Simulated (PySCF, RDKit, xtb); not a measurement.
# Which structure has the formula SiH4SeO?, part 3 of 4

Task: start from the formula SiH4SeO, draw up candidate structures, narrow them down in stages, and characterise the one that lies lowest at 298.15 K.

xtb, the unnamed code and PySCF; isolated molecules.

## (6) Ranking at PBE0-D4/def2-SVP

```
label     spin  r2SCAN-D4/def2-SVP (kcal/mol)  PBE0-D4/def2-SVP, relaxed (kcal/mol)
c755a  singlet                            0.0                                   0.0
c115a  singlet                            2.2                                   0.9
 c351  singlet                           47.3                                  46.5
```

c755a: Bond lengths: O1–Si3 1.661 Å, Se2–Si3 2.282 Å, Si3–H4 1.493 Å, Si3–H5 1.485 Å, O1–H6 0.963 Å, Se2–H7 1.472 Å. Angles: O1–Si3–Se2 113.3°, O1–Si3–H4 113.1°, O1–Si3–H5 105.0°, Se2–Si3–H4 102.6°, Se2–Si3–H5 111.5°, Si3–O1–H6 116.4°, Si3–Se2–H7 93.3°, H4–Si3–H5 111.5°.

c115a: Bond lengths: O1–Si3 1.661 Å, Se2–Si3 2.288 Å, O1–H4 0.962 Å, Si3–H5 1.483 Å, Si3–H6 1.493 Å, Se2–H7 1.471 Å. Angles: O1–Si3–Se2 114.0°, O1–Si3–H5 105.5°, O1–Si3–H6 111.9°, Se2–Si3–H5 107.0°, Se2–Si3–H6 106.6°, Si3–O1–H4 117.0°, Si3–Se2–H7 92.9°, H5–Si3–H6 111.9°.

c351: Bond lengths: O1–Se2 1.812 Å, O1–Si3 1.683 Å, Se2–H4 1.479 Å, Si3–H5 1.493 Å, Si3–H6 1.490 Å, Si3–H7 1.495 Å. Angles: Se2–O1–Si3 118.0°, O1–Se2–H4 96.2°, O1–Si3–H5 111.2°, O1–Si3–H6 105.4°, O1–Si3–H7 110.6°, H5–Si3–H6 110.4°, H5–Si3–H7 109.0°, H6–Si3–H7 110.2°.

## (7) Harmonic analysis of the finalists

The lowest few go on as finalists. In this search the thermal terms come from GFN2-xTB at its own nearest minimum. The first, c755a:

File start.xyz:

```xyz
7
c755a
O      1.868382    -0.800966    -0.123057
Se    -1.039552    -2.209963    -0.850370
Si     0.833614    -1.028361    -1.402118
H      1.427426    -1.852045    -2.496896
H      0.496907     0.339432    -1.870671
H      2.114396    -1.588311     0.372997
H     -1.523335    -1.172970     0.075297
```

Run with:

```bash
xtb start.xyz --gfn 2 --ohess tight
```

The program printed, cut to the lines that bear on the results:

```text
[...]
         ::                     SUMMARY                     ::
         :::::::::::::::::::::::::::::::::::::::::::::::::::::
         :: total energy             -11.081832011763 Eh    ::
         :: gradient norm              0.000147224056 Eh/a0 ::
         :: HOMO-LUMO gap              4.742774855394 eV    ::
         ::.................................................::
         :: SCC energy               -11.145978598080 Eh    ::
         :: -> isotropic ES            0.041622175737 Eh    ::
         :: -> anisotropic ES          0.001538871780 Eh    ::
         :: -> anisotropic XC          0.000486106038 Eh    ::
         :: -> dispersion             -0.003610217820 Eh    ::
         :: repulsion energy           0.064146586317 Eh    ::
         :: add. restraining           0.000000000000 Eh    ::
         :: total charge               0.000000000000 e     ::
         :::::::::::::::::::::::::::::::::::::::::::::::::::::
[...]
          | TOTAL ENERGY              -11.081832011763 Eh   |
          | TOTAL ENTHALPY            -11.038188868449 Eh   |
          | TOTAL FREE ENERGY         -11.074760761058 Eh   |
          | GRADIENT NORM               0.000147219133 Eh/α |
[...]
```

## (8) Thermal terms of the finalists

As xtb prints them, at 298.15 K, with its own treatment of low modes:

```
label        SMILES     spin  lowest mode (cm⁻¹)  zero-point (kcal/mol)  G − E (kcal/mol)
c755a  O[SiH2][SeH]  singlet                 116                   23.1               4.4
c115a  O[SiH2][SeH]  singlet                 120                   23.1               4.4
 c351  [SiH3]O[SeH]  singlet                  34                   21.0               2.0
```

## (9) The final energy

Each finalist gets a single point at CCSD(T)/def2-SVP + MP2/def2-TZVPP - MP2/def2-SVP.

c755a, CCSD(T)/def2-SVP:

File calc.py:

```python
from pyscf import gto, cc

mol = gto.Mole()
mol.atom = [
    ('O', (1.868382, -0.800966, -0.123057)),
    ('Se', (-1.039552, -2.209963, -0.850370)),
    ('Si', (0.833614, -1.028361, -1.402118)),
    ('H', (1.427426, -1.852045, -2.496896)),
    ('H', (0.496907, 0.339432, -1.870671)),
    ('H', (2.114396, -1.588311, 0.372997)),
    ('H', (-1.523335, -1.172970, 0.075297)),
]
mol.verbose = 3
mol.max_memory = 3720
mol.spin = 0
mol.basis = 'def2-svp'
mol.build()

mf = mol.RHF()
mf.max_cycle = 100
mf.conv_tol = 1e-09
mf.kernel()
if not mf.converged:
    mf = mf.newton().run(mf.mo_coeff, mf.mo_occ)

mycc = cc.CCSD(mf, frozen=15)
mycc.kernel()
e_t = mycc.ccsd_t()
etot = mycc.e_tot + e_t
print(f'total energy: {etot:.8f} hartree')
```

Run with:

```bash
OMP_NUM_THREADS=2 python calc.py
```

The program printed:

```text
converged SCF energy = -2765.58603231174
E(CCSD) = -2766.13833773802  E_corr = -0.552305426279851
CCSD(T) correction = -0.0128802668739061
total energy: -2766.15121800 hartree
```

Wall time 14 s (2 threads of Arm Neoverse V1, shared host); peak memory 0.34 GiB.

## (10) c755a at MP2/def2-TZVPP

File input.py:

```python
from pyscf import gto, mp

system = gto.M(
    atom='''
O        1.868382      -0.800966      -0.123057
Se      -1.039552      -2.209963      -0.850370
Si       0.833614      -1.028361      -1.402118
H        1.427426      -1.852045      -2.496896
H        0.496907       0.339432      -1.870671
H        2.114396      -1.588311       0.372997
H       -1.523335      -1.172970       0.075297
''',
    charge=0,
    max_memory=3720,
    basis='def2-tzvpp',
    verbose=3,
)

hf = system.RHF()
hf.max_cycle = 100
hf.conv_tol = 1e-09
hf.kernel()
if not hf.converged:
    hf = hf.newton().run(hf.mo_coeff, hf.mo_occ)

pt = mp.MP2(hf, frozen=15).run()
e_final = pt.e_tot
print('E = %.10f Eh' % e_final)
```

Run with:

```bash
OMP_NUM_THREADS=2 python input.py
```

The program printed:

```text
converged SCF energy = -2766.09194897245
E(RMP2) = -2766.73502521827  E_corr = -0.643076245818371
E(SCS-RMP2) = -2766.72083618641  E_corr = -0.628887213959963
E = -2766.7350252183 Eh
```

Run time: 9.6 s. Hardware: 2 threads of Arm Neoverse V1, shared host; peak memory 1.3 GiB.

## (11) c115a at CCSD(T)/def2-SVP

File run.py:

```python
# O[SiH2][SeH]
from pyscf import gto, cc

mol = gto.Mole()
mol.atom = [
    ('O', (2.157961, -0.705420, -1.238433)),
    ('Se', (-0.192653, -2.251731, 0.540065)),
    ('Si', (0.661614, -1.405939, -1.406898)),
    ('H', (2.253898, -0.038778, -0.551558)),
    ('H', (0.862007, -2.552514, -2.326609)),
    ('H', (-0.348630, -0.440205, -1.932024)),
    ('H', (-0.946095, -1.022535, 0.831510)),
]
mol.basis = 'def2-svp'
mol.verbose = 3
mol.spin = 0
mol.max_memory = 3720
mol.build()

mf = mol.RHF()
mf.max_cycle = 100
mf.conv_tol = 1e-09
mf.kernel()
if not mf.converged:
    mf = mf.newton().run(mf.mo_coeff, mf.mo_occ)

mycc = cc.CCSD(mf, frozen=15)
mycc.kernel()
e_t = mycc.ccsd_t()
e_final = mycc.e_tot + e_t
print('E = %.10f Eh' % e_final)
```

Run with:

```bash
OMP_NUM_THREADS=2 python run.py
```

The program printed:

```text
converged SCF energy = -2765.58458297262
E(CCSD) = -2766.136934567632  E_corr = -0.5523515950075905
CCSD(T) correction = -0.0128755329193755
E = -2766.1498101006 Eh
```

Run time: 14 s. Hardware: 2 threads of Arm Neoverse V1, shared host; peak memory 0.34 GiB.

## (12) Free energies and the winner

Energies in kcal/mol from c755a; G adds the thermal terms to the CCSD(T)/def2-SVP + MP2/def2-TZVPP - MP2/def2-SVP energy. The columns left of the relaxed level are at the tight-binding geometries.

```
label        SMILES     spin  GFN2-xTB  HF/STO-3G  r2SCAN-D4/def2-SVP  PBE0-D4/def2-SVP  HF/def2-SVP  MP2/def2-SVP  CCSD(T)/def2-SVP + MP2/def2-TZVPP - MP2/def2-SVP     G  share at equilibrium     T1
c755a  O[SiH2][SeH]  singlet       0.0        0.0                 0.0               0.0          0.0           0.0                                               0.0   0.0                74.3 %  0.010
c115a  O[SiH2][SeH]  singlet      -0.3        1.5                 2.2               0.9          0.9           0.9                                               0.7   0.6                25.7 %  0.010
 c351  [SiH3]O[SeH]  singlet      25.4       37.5                47.3              46.5         46.3          46.6                                              44.4  42.0               < 0.1 %  0.011
```

Lowest found: c755a, `O[SiH2][SeH]`, a singlet. Bond lengths: O1–Si3 1.661 Å, Se2–Si3 2.282 Å, Si3–H4 1.493 Å, Si3–H5 1.485 Å, O1–H6 0.963 Å, Se2–H7 1.472 Å. Angles: O1–Si3–Se2 113.3°, O1–Si3–H4 113.1°, O1–Si3–H5 105.0°, Se2–Si3–H4 102.6°, Se2–Si3–H5 111.5°, Si3–O1–H6 116.4°, Si3–Se2–H7 93.3°, H4–Si3–H5 111.5°.

```xyz
7

O     1.8684   -0.8010   -0.1231
Se   -1.0396   -2.2100   -0.8504
Si    0.8336   -1.0284   -1.4021
H     1.4274   -1.8520   -2.4969
H     0.4969    0.3394   -1.8707
H     2.1144   -1.5883    0.3730
H    -1.5233   -1.1730    0.0753
```

## (13) Density, orbitals and dipole (PBE0/def2-TZVPD)

Changes to start.xyz since step 7:

```diff
@@ -1,3 +1,3 @@
 7
-c755a
+
 O      1.868382    -0.800966    -0.123057
```

File job.py:

```python
# O[SiH2][SeH]
from pyscf import gto, dft

mol = gto.M(
    atom='start.xyz',
    charge=0,
    basis='def2-tzvpd',
    verbose=3,
    max_memory=3720,
)

mf = dft.RKS(mol)
mf.xc = 'pbe0'
mf = mf.density_fit(auxbasis='def2-universal-jkfit')
mf.conv_tol = 1e-09
mf.max_cycle = 100
mf.grids.level = 3
mf.kernel()
if not mf.converged:
    mf = mf.newton().run(mf.mo_coeff, mf.mo_occ)

e_tot = mf.e_tot
print('E = %.10f Eh' % e_tot)
grad = mf.nuc_grad_method().kernel()
dip = mf.dip_moment()
pop, q = mf.mulliken_pop()
```

Run with:

```bash
OMP_NUM_THREADS=2 python job.py
```

The program printed:

```text
converged SCF energy = -2768.30304935858
E = -2768.3030493586 Eh
--------------- DFRKS gradients ---------------
         x                y                z
0 O     0.0051822260     0.0037573045     0.0069864726
1 Se    -0.0010949232    -0.0014702586    -0.0003652079
2 Si    -0.0041021543    -0.0009668668    -0.0048866075
3 H     0.0005301662    -0.0017210260    -0.0024878683
4 H    -0.0009799675     0.0021956779    -0.0012853650
5 H     0.0008445418    -0.0024028782     0.0013063259
6 H    -0.0003636310     0.0006333800     0.0007314175
----------------------------------------------
Dipole moment(X, Y, Z, Debye):  0.37116, -0.42891,  0.39562
 ** Mulliken pop  **
pop of  0 O 1s            0.79221
pop of  0 O 2s            1.17862
pop of  0 O 3s            0.57592
pop of  0 O 4s            0.93656
pop of  0 O 5s            0.25728
pop of  0 O 6s           -0.02469
pop of  0 O 2px           0.66198
pop of  0 O 2py           0.61138
pop of  0 O 2pz           0.62379
pop of  0 O 3px           0.68655
pop of  0 O 3py           0.63160
pop of  0 O 3pz           0.65464
pop of  0 O 4px           0.30720
pop of  0 O 4py           0.25951
pop of  0 O 4pz           0.24199
pop of  0 O 5px           0.00470
pop of  0 O 5py           0.01463
pop of  0 O 5pz           0.00468
pop of  0 O 3dxy          0.00026
pop of  0 O 3dyz          0.00063
pop of  0 O 3dz^2         0.00012
pop of  0 O 3dxz          0.00017
pop of  0 O 3dx2-y2       0.00052
pop of  0 O 4dxy          0.00268
pop of  0 O 4dyz          0.00492
pop of  0 O 4dz^2         0.00220
pop of  0 O 4dxz          0.00187
pop of  0 O 4dx2-y2       0.00469
pop of  0 O 5dxy          0.00158
pop of  0 O 5dyz          0.00253
pop of  0 O 5dz^2         0.00080
pop of  0 O 5dxz          0.00193
pop of  0 O 5dx2-y2      -0.00023
pop of  0 O 4f-3          0.00006
pop of  0 O 4f-2          0.00024
pop of  0 O 4f-1          0.00005
pop of  0 O 4f+0          0.00018
pop of  0 O 4f+1          0.00020
pop of  0 O 4f+2          0.00029
pop of  0 O 4f+3          0.00007
pop of  1 Se 1s           1.99957
pop of  1 Se 2s           2.00441
pop of  1 Se 3s           1.16446
pop of  1 Se 4s           0.77678
pop of  1 Se 5s           1.01839
pop of  1 Se 6s           0.95143
pop of  1 Se 7s           0.03852
pop of  1 Se 2px          1.99865
pop of  1 Se 2py          1.99867
pop of  1 Se 2pz          1.99871
pop of  1 Se 3px          1.97406
pop of  1 Se 3py          1.97422
pop of  1 Se 3pz          1.97474
pop of  1 Se 4px          0.34327
pop of  1 Se 4py          0.34770
pop of  1 Se 4pz          0.35998
pop of  1 Se 5px          0.74497
pop of  1 Se 5py          0.75579
pop of  1 Se 5pz          0.79313
pop of  1 Se 6px          0.28675
pop of  1 Se 6py          0.34076
pop of  1 Se 6pz          0.38904
pop of  1 Se 7px          0.00486
pop of  1 Se 7py          0.00477
pop of  1 Se 7pz          0.01081
pop of  1 Se 3dxy         1.78488
pop of  1 Se 3dyz         1.78539
pop of  1 Se 3dz^2        1.78482
pop of  1 Se 3dxz         1.78467
pop of  1 Se 3dx2-y2      1.78469
pop of  1 Se 4dxy         0.20776
pop of  1 Se 4dyz         0.20799
pop of  1 Se 4dz^2        0.20705
pop of  1 Se 4dxz         0.20729
pop of  1 Se 4dx2-y2      0.20744
pop of  1 Se 5dxy         0.01299
pop of  1 Se 5dyz         0.01483
pop of  1 Se 5dz^2        0.00766
pop of  1 Se 5dxz         0.00816
pop of  1 Se 5dx2-y2      0.01003
pop of  1 Se 6dxy         0.01382
pop of  1 Se 6dyz         0.01740
pop of  1 Se 6dz^2        0.00553
pop of  1 Se 6dxz         0.00874
pop of  1 Se 6dx2-y2      0.01056
pop of  1 Se 7dxy        -0.00009
pop of  1 Se 7dyz         0.00117
pop of  1 Se 7dz^2       -0.00070
pop of  1 Se 7dxz        -0.00313
pop of  1 Se 7dx2-y2     -0.00058
pop of  1 Se 4f-3         0.00068
pop of  1 Se 4f-2         0.00166
pop of  1 Se 4f-1         0.00094
pop of  1 Se 4f+0         0.00095
pop of  1 Se 4f+1         0.00073
pop of  1 Se 4f+2         0.00125
pop of  1 Se 4f+3         0.00069
pop of  2 Si 1s           2.00475
pop of  2 Si 2s           0.57236
pop of  2 Si 3s           1.39409
pop of  2 Si 4s           0.87044
pop of  2 Si 5s           0.38311
pop of  2 Si 6s           0.00779
pop of  2 Si 2px          1.37358
pop of  2 Si 2py          1.37831
pop of  2 Si 2pz          1.37585
pop of  2 Si 3px          0.56373
pop of  2 Si 3py          0.56109
pop of  2 Si 3pz          0.56257
pop of  2 Si 4px          0.18203
pop of  2 Si 4py          0.20469
pop of  2 Si 4pz          0.19272
pop of  2 Si 5px          0.40284
pop of  2 Si 5py          0.50260
pop of  2 Si 5pz          0.40993
pop of  2 Si 6px          0.04338
pop of  2 Si 6py          0.08011
pop of  2 Si 6pz          0.05932
pop of  2 Si 3dxy         0.02916
pop of  2 Si 3dyz         0.04187
pop of  2 Si 3dz^2        0.04004
pop of  2 Si 3dxz         0.04913
pop of  2 Si 3dx2-y2      0.03549
pop of  2 Si 4dxy         0.04804
pop of  2 Si 4dyz         0.07447
pop of  2 Si 4dz^2        0.05817
pop of  2 Si 4dxz         0.05298
pop of  2 Si 4dx2-y2      0.06239
pop of  2 Si 5dxy         0.00000
pop of  2 Si 5dyz         0.00712
pop of  2 Si 5dz^2        0.00082
pop of  2 Si 5dxz        -0.00213
pop of  2 Si 5dx2-y2     -0.00260
pop of  2 Si 4f-3         0.00492
pop of  2 Si 4f-2         0.01089
pop of  2 Si 4f-1         0.00555
pop of  2 Si 4f+0         0.01210
pop of  2 Si 4f+1         0.01049
pop of  2 Si 4f+2         0.00692
pop of  2 Si 4f+3         0.00634
pop of  3 H 1s            0.24259
pop of  3 H 2s            0.53726
pop of  3 H 3s            0.22393
pop of  3 H 2px           0.00168
pop of  3 H 2py           0.00261
pop of  3 H 2pz           0.00414
pop of  3 H 3px           0.00580
pop of  3 H 3py           0.00446
pop of  3 H 3pz           0.00178
pop of  4 H 1s            0.24279
pop of  4 H 2s            0.53875
pop of  4 H 3s            0.20859
pop of  4 H 2px           0.00107
pop of  4 H 2py           0.00617
pop of  4 H 2pz           0.00119
pop of  4 H 3px           0.00518
pop of  4 H 3py           0.00563
pop of  4 H 3pz           0.00493
pop of  5 H 1s            0.25156
pop of  5 H 2s            0.33576
pop of  5 H 3s            0.05386
pop of  5 H 2px           0.01524
pop of  5 H 2py           0.01786
pop of  5 H 2pz           0.01682
pop of  5 H 3px           0.00430
pop of  5 H 3py           0.00113
pop of  5 H 3pz          -0.00179
pop of  6 H 1s            0.22448
pop of  6 H 2s            0.49161
pop of  6 H 3s            0.05228
pop of  6 H 2px           0.00486
pop of  6 H 2py           0.00786
pop of  6 H 2pz           0.00763
pop of  6 H 3px           0.01009
pop of  6 H 3py           0.00479
pop of  6 H 3pz           0.01152
 ** Mulliken atomic charges  **
charge of    0O =     -0.44433
charge of    1Se =     -0.32973
charge of    2Si =      0.32250
charge of    3H =     -0.02425
charge of    4H =     -0.01430
charge of    5H =      0.30526
charge of    6H =      0.18486
```

Run time: 20 s. Hardware: 2 threads of Arm Neoverse V1, shared host; peak memory 1.5 GiB.

(Part 3 of 4 ends here.)
